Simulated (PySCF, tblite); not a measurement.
**C6H7B: geometry, infrared bands and NMR shifts**

Wanted: the infrared bands and NMR shifts of C6H7B (`BC1=C[C@@H]2C=C[C@H]12`), by calculation.

The runs use tblite 0.8.0 and PySCF 2.14.0, with density-fitted response routines of our own; the level of theory stands in each step. All values are computed, except where a source is named. Atoms count from 0, in the outputs and in this text.

## (1) The starting structure

14 atoms, charge 0, multiplicity 1; geometry from: force field or distance geometry start.

Bonds of the start (Å): B0–C1 1.60, C1–C2 1.31, C2–C3 1.47, C3–C4 1.43, C4–C5 1.32, C5–C6 1.45, C6–C1 1.45, C6–C3 1.48, B0–H7 1.19, B0–H8 1.20, C2–H9 1.10, C3–H10 1.11, C4–H11 1.11, C5–H12 1.09, C6–H13 1.11.

## (2) Optimising the geometry with GFN2-xTB

Job settings and geometry (Å):

```
{"job": {"kind": "relax", "xc": "GFN2-xTB", "basis": "xTB"}, "charge": 0, "multiplicity": 1}
B      2.398500    -0.073500     0.574900
C      0.839200    -0.341700     0.361600
C      0.083800    -1.362100     0.024400
C     -1.182800    -0.627700     0.114700
C     -1.601500     0.214300    -0.965500
C     -0.843000     1.231700    -0.620700
C     -0.327100     0.504400     0.519700
H      3.039000    -0.307900    -0.405900
H      2.724700     0.944400     1.111200
H      0.345500    -2.395700    -0.246000
H     -1.942200    -0.994700     0.832000
H     -2.303900     0.086300    -1.812700
H     -0.687900     2.230000    -1.041500
H     -0.543100     0.891800     1.531800
```

Started as:

```sh
OMP_NUM_THREADS=1 python probes_run.py task.json out
```

This one command runs all jobs of the session in turn.

Log:

```text
step      E/eV     max force
  0    -475.71700    4.850
  1    -476.20216    2.750
  2    -476.42181    1.476
  3    -476.51739    1.037
  4    -476.60201    0.738
  5    -476.64369    0.587
  6    -476.66668    0.445
  7    -476.68928    0.414
  8    -476.70487    0.436
  9    -476.71854    0.295
 10    -476.72788    0.223
 11    -476.73315    0.156
 12    -476.73557    0.122
 13    -476.73738    0.112
 14    -476.73926    0.128
 15    -476.74115    0.126
 16    -476.74279    0.118
 17    -476.74420    0.123
 18    -476.74573    0.125
 19    -476.74772    0.181
 20    -476.75019    0.180
 21    -476.75269    0.107
 22    -476.75453    0.084
 23    -476.75565    0.076
 24    -476.75647    0.089
 25    -476.75733    0.073
 26    -476.75853    0.099
 27    -476.76024    0.116
 28    -476.76221    0.135
 29    -476.76408    0.116
 30    -476.76572    0.096
 31    -476.76732    0.113
 32    -476.76906    0.139
 33    -476.77065    0.126
 34    -476.77184    0.081
 35    -476.77283    0.068
 36    -476.77384    0.074
 37    -476.77476    0.094
 38    -476.77527    0.088
 39    -476.77584    0.055
 40    -476.77612    0.039
 41    -476.77633    0.036
 42    -476.77647    0.036
 43    -476.77665    0.041
 44    -476.77691    0.056
 45    -476.77732    0.067
 46    -476.77782    0.065
 47    -476.77828    0.052
 48    -476.77865    0.046
 49    -476.77901    0.052
 50    -476.77941    0.055
 51    -476.77980    0.048
 52    -476.78013    0.053
 53    -476.78041    0.054
 54    -476.78068    0.041
 55    -476.78087    0.028
 56    -476.78093    0.049
 57    -476.78101    0.025
 58    -476.78104    0.021
 59    -476.78110    0.022
 60    -476.78115    0.027
 61    -476.78123    0.032
 62    -476.78131    0.030
 63    -476.78139    0.026
 64    -476.78147    0.025
 65    -476.78154    0.030
 66    -476.78163    0.031
 67    -476.78175    0.027
 68    -476.78187    0.027
 69    -476.78195    0.018
 70    -476.78199    0.018
 71    -476.78202    0.020
 72    -476.78205    0.014
 73    -476.78209    0.015
 74    -476.78212    0.020
 75    -476.78215    0.014
 76    -476.78216    0.011
 77    -476.78217    0.008
```

Relaxation path: (not every step is listed)

```tsv
step	energy from step 0 (eV)	largest force (eV/Å)
0	0.0000	4.8497
1	-0.4852	2.7502
2	-0.7048	1.4757
3	-0.8004	1.0374
4	-0.8850	0.7379
5	-0.9267	0.5874
6	-0.9497	0.4447
7	-0.9723	0.4143
8	-0.9879	0.4360
14	-1.0223	0.1275
20	-1.0332	0.1803
26	-1.0415	0.0991
32	-1.0521	0.1389
38	-1.0583	0.0877
44	-1.0599	0.0562
50	-1.0624	0.0546
56	-1.0639	0.0493
62	-1.0643	0.0301
68	-1.0649	0.0271
72	-1.0651	0.0140
73	-1.0651	0.0150
74	-1.0651	0.0201
75	-1.0652	0.0138
76	-1.0652	0.0110
77	-1.0652	0.0083
```

Close pairs (by a distance rule), those that changed most:

```tsv
bond	before (Å)	after (Å)	change (Å)
C1–C6	1.450	1.533	+0.083
C3–C4	1.432	1.515	+0.083
C3–C6	1.476	1.554	+0.079
B0–C1	1.597	1.525	-0.071
C5–C6	1.448	1.508	+0.060
C1–C2	1.314	1.351	+0.038
C2–C3	1.467	1.502	+0.035
C4–H11	1.108	1.074	-0.034
```

The final coordinates are the input of the step that follows.

## (3) Harmonic vibrations with GFN2-xTB

Job settings and geometry (Å):

```
{"job": {"kind": "ir", "xc": "GFN2-xTB", "basis": "xTB"}, "charge": 0, "multiplicity": 1}
B      2.366226     0.035078     0.416773
C      0.872564    -0.260001     0.325312
C      0.130410    -1.317583    -0.070053
C     -1.198242    -0.658699     0.168798
C     -1.645117     0.225623    -0.977402
C     -0.942991     1.278218    -0.569306
C     -0.375044     0.573888     0.637196
H      3.132737    -0.791656     0.104747
H      2.741116     1.072878     0.805460
H      0.367002    -2.290754    -0.462727
H     -1.949025    -1.170104     0.761159
H     -2.268178     0.004709    -1.823551
H     -0.767235     2.265618    -0.952984
H     -0.464902     1.032313     1.614412
```

Log:

```text
mode    cm-1     km/mol
  1     135.3      0.09
  2     172.2      0.52
  3     241.3      0.36
  4     348.3      0.42
  5     397.9      1.37
  6     512.5      2.13
  7     653.7      7.32
  8     769.7     40.00
  9     802.1      5.89
 10     814.2    114.42
 11     825.3     16.98
 12     841.4     54.51
 13     856.6      8.05
 14     918.6      1.76
 15     930.5      8.18
 16     972.0      1.61
 17     997.1      1.60
 18    1023.4      0.79
 19    1068.5      2.13
 20    1090.4      4.06
 21    1109.0      1.88
 22    1131.8      2.75
 23    1148.9     57.16
 24    1174.9      5.94
 25    1202.1      2.94
 26    1223.6      9.27
 27    1242.1     33.53
 28    1601.6    135.80
 29    1640.1      4.69
 30    2633.8    141.53
 31    2667.1    140.56
 32    3016.0     39.00
 33    3034.6     50.00
 34    3106.8     46.14
 35    3119.7     31.69
 36    3139.0     58.82
```

Which atoms move in the most intense modes:

```tsv
cm⁻¹	km/mol	atoms
814	114.4	H8 29 %, H7 28 %, B0 23 %
841	54.5	H12 32 %, H9 15 %, C5 12 %, C2 10 %
1149	57.2	C6 21 %, H7 17 %, C1 12 %, C3 12 %
1602	135.8	C1 56 %, C2 34 %
2634	141.5	H7 49 %, H8 46 %
2667	140.6	H8 46 %, H7 43 %, B0 11 %
3035	50.0	H13 87 %
3139	58.8	H12 50 %, H11 40 %
```

## (4) Shielding tensors: PBE0/pcSseg-1

Same as in step 3 but for these lines:

```diff
@@ -1,2 +1,2 @@
-{"job": {"kind": "ir", "xc": "GFN2-xTB", "basis": "xTB"}, "charge": 0, "multiplicity": 1}
+{"job": {"kind": "nmr", "xc": "PBE0", "basis": "pcSseg-1"}, "charge": 0, "multiplicity": 1}
 B      2.366226     0.035078     0.416773
```

Level: GIAO PBE0/pcSseg-1 NMR shielding, non-relativistic, gas phase.

Log:

```text
coarse grid: 11944 points
cycle   1  E = -257.1232780758  dE =  1.195e+00  |g| = 3.478e-01  |ddm| = 3.427e+00
cycle   2  E = -257.1103390525  dE =  1.294e-02  |g| = 4.289e-01  |ddm| = 8.177e-01
cycle   3  E = -257.1565763961  dE = -4.624e-02  |g| = 1.107e-01  |ddm| = 4.893e-01
cycle   4  E = -257.1592255574  dE = -2.649e-03  |g| = 4.433e-02  |ddm| = 1.251e-01
cycle   5  E = -257.1597047155  dE = -4.792e-04  |g| = 1.104e-02  |ddm| = 4.893e-02
cycle   6  E = -257.1597356242  dE = -3.091e-05  |g| = 3.118e-03  |ddm| = 1.192e-02
cycle   7  E = -257.1597378173  dE = -2.193e-06  |g| = 9.038e-04  |ddm| = 3.095e-03
final grid: 116064 points
cycle   8  E = -257.2024652356  dE = -3.350e-05  |g| = 7.709e-03  |ddm| = 3.995e-02
cycle   9  E = -257.2024569890  dE =  8.247e-06  |g| = 9.761e-03  |ddm| = 1.771e-02
cycle  10  E = -257.2024812627  dE = -2.427e-05  |g| = 9.853e-04  |ddm| = 9.526e-03
cycle  11  E = -257.2024814981  dE = -2.354e-07  |g| = 4.125e-04  |ddm| = 1.190e-03
cycle  12  E = -257.2024815391  dE = -4.107e-08  |g| = 1.202e-04  |ddm| = 4.196e-04
cycle  13  E = -257.2024815422  dE = -3.033e-09  |g| = 4.855e-05  |ddm| = 1.311e-04
cycle  14  E = -257.2024815427  dE = -5.698e-10  |g| = 1.076e-05  |ddm| = 4.920e-05
converged SCF energy = -257.2024815427

GIAO shielding tensors (ppm)
atom      isotropic    diamagn.    paramagn.     s11        s22        s33       span
  0 B       34.408     192.217    -157.809    -21.733     -5.688    130.645    152.378
  1 C       11.335     250.151    -238.815   -111.144    -20.170    165.321    276.465
  2 C       -4.693     251.802    -256.495   -124.403    -40.453    150.778    275.181
  3 C      131.282     253.233    -121.951    101.500    142.605    149.740     48.240
  4 C       34.798     253.257    -218.460    -78.074     24.318    158.149    236.222
  5 C       29.106     251.787    -222.681    -86.389     16.136    157.572    243.961
  6 C      130.237     247.126    -116.889    106.363    140.506    143.842     37.479
  7 H       24.898      29.268      -4.370     19.356     27.462     27.876      8.520
  8 H       25.030      29.766      -4.736     19.416     27.682     27.992      8.575
  9 H       23.190      32.090      -8.900     19.594     24.805     25.171      5.577
 10 H       27.531      31.088      -3.557     26.023     26.520     30.051      4.028
 11 H       24.768      31.345      -6.577     23.131     25.010     26.164      3.032
 12 H       24.589      31.116      -6.526     22.800     24.995     25.973      3.173
 13 H       27.332      30.644      -3.312     25.943     26.430     29.623      3.680
```

Run time: 49 s. Hardware: 1 thread of Intel Xeon at 2.50GHz, shared host; peak memory 0.72 GiB.

The references, computed at this level on geometries of the same kind, shield at (ppm): 1H TMS 31.72, 13C TMS 186.9, 11B BF3·OEt2 100.1. Their shielding less the atom's gives the shift. The references are single molecules in the gas phase. Atoms listed in one row are averaged.

```tsv
atoms	environment	σ (ppm)	δ (ppm)	δ scaled to CDCl3
C2	alkene CH	-4.7	191.6	185.1
C1	fully substituted alkene carbon	11.3	175.6	169.5
C5	alkene CH	29.1	157.8	152.1
C4	alkene CH	34.8	152.1	146.6
C6	allylic sp3 CH	130.2	56.7	53.4
C3	allylic sp3 CH	131.3	55.6	52.4
H9	hydrogen on an alkene CH	23.19	8.53	8.14
H12	hydrogen on an alkene CH	24.59	7.13	6.83
H11	hydrogen on an alkene CH	24.77	6.95	6.66
H7, H8	hydrogen on a boron bonded to C	24.96	6.75	–
H13	hydrogen on an allylic sp3 CH	27.33	4.38	4.24
H10	hydrogen on an allylic sp3 CH	27.53	4.19	4.05
B0	boron bonded to C, 2 H	34.4	65.7	–
```

The scaled column applies a straight-line fit of computed shieldings to shifts measured in CDCl3 (root-mean-square error 0.16 ppm for H, 1.9 ppm for C).

The run also stored atomic charges by several schemes (e):

```tsv
atoms	Mulliken	IAO	Hirshfeld	ESP fit
B0	0.23	-0.01	0.12	0.29
C1	-0.21	-0.13	-0.08	-0.07
C2	0.00	-0.07	0.00	-0.23
C3	-0.18	-0.13	-0.04	0.15
C4	-0.05	-0.16	-0.05	-0.29
C5	-0.03	-0.15	-0.05	-0.14
C6	-0.17	-0.11	-0.03	-0.10
```

Mayer bond orders: B0–C1 1.09, C1–C2 1.67, C2–C3 1.00, C3–C4 0.99, C4–C5 1.79, C5–C6 1.00, C6–C1 0.96, C6–C3 0.97.

Ring of atoms C1, C2, C3, C6: NICS(0) 2.1, NICS(1) -1.9, NICS(1)zz -1.3 ppm (means of both faces).

Ring of atoms C3, C4, C5, C6: NICS(0) -0.3, NICS(1) -1.9, NICS(1)zz -1.4 ppm (means of both faces).

## (5) What came out

| quantity | value |
| --- | --- |
| strongest single infrared mode (GFN2-xTB) | 2634 cm⁻¹, 142 km/mol |
| zero-point energy (GFN2-xTB) | 66.6 kcal/mol |
| 13C shifts against TMS (PBE0/pcSseg-1) | 191.6, 175.6, 157.8, 152.1, 56.7, 55.6 ppm |
| 1H shifts against TMS (PBE0/pcSseg-1, means over atoms taken as alike) | 8.53, 7.13, 6.95, 6.75, 4.38, 4.19 ppm |
| 11B shifts against BF3·OEt2 (PBE0/pcSseg-1) | 65.7 ppm |

Over 77 steps the energy fell by 1.065 eV; of the close pairs, C1–C6 changed most, 1.450 to 1.533 Å. No mode is imaginary among the 36: a minimum at this level. The strongest single mode, at 2634 cm⁻¹, moves mainly H7 and H8. GFN2-xTB is a fitted tight-binding method: band positions and strengths are rough. Its intensities can rank the bands wrongly.
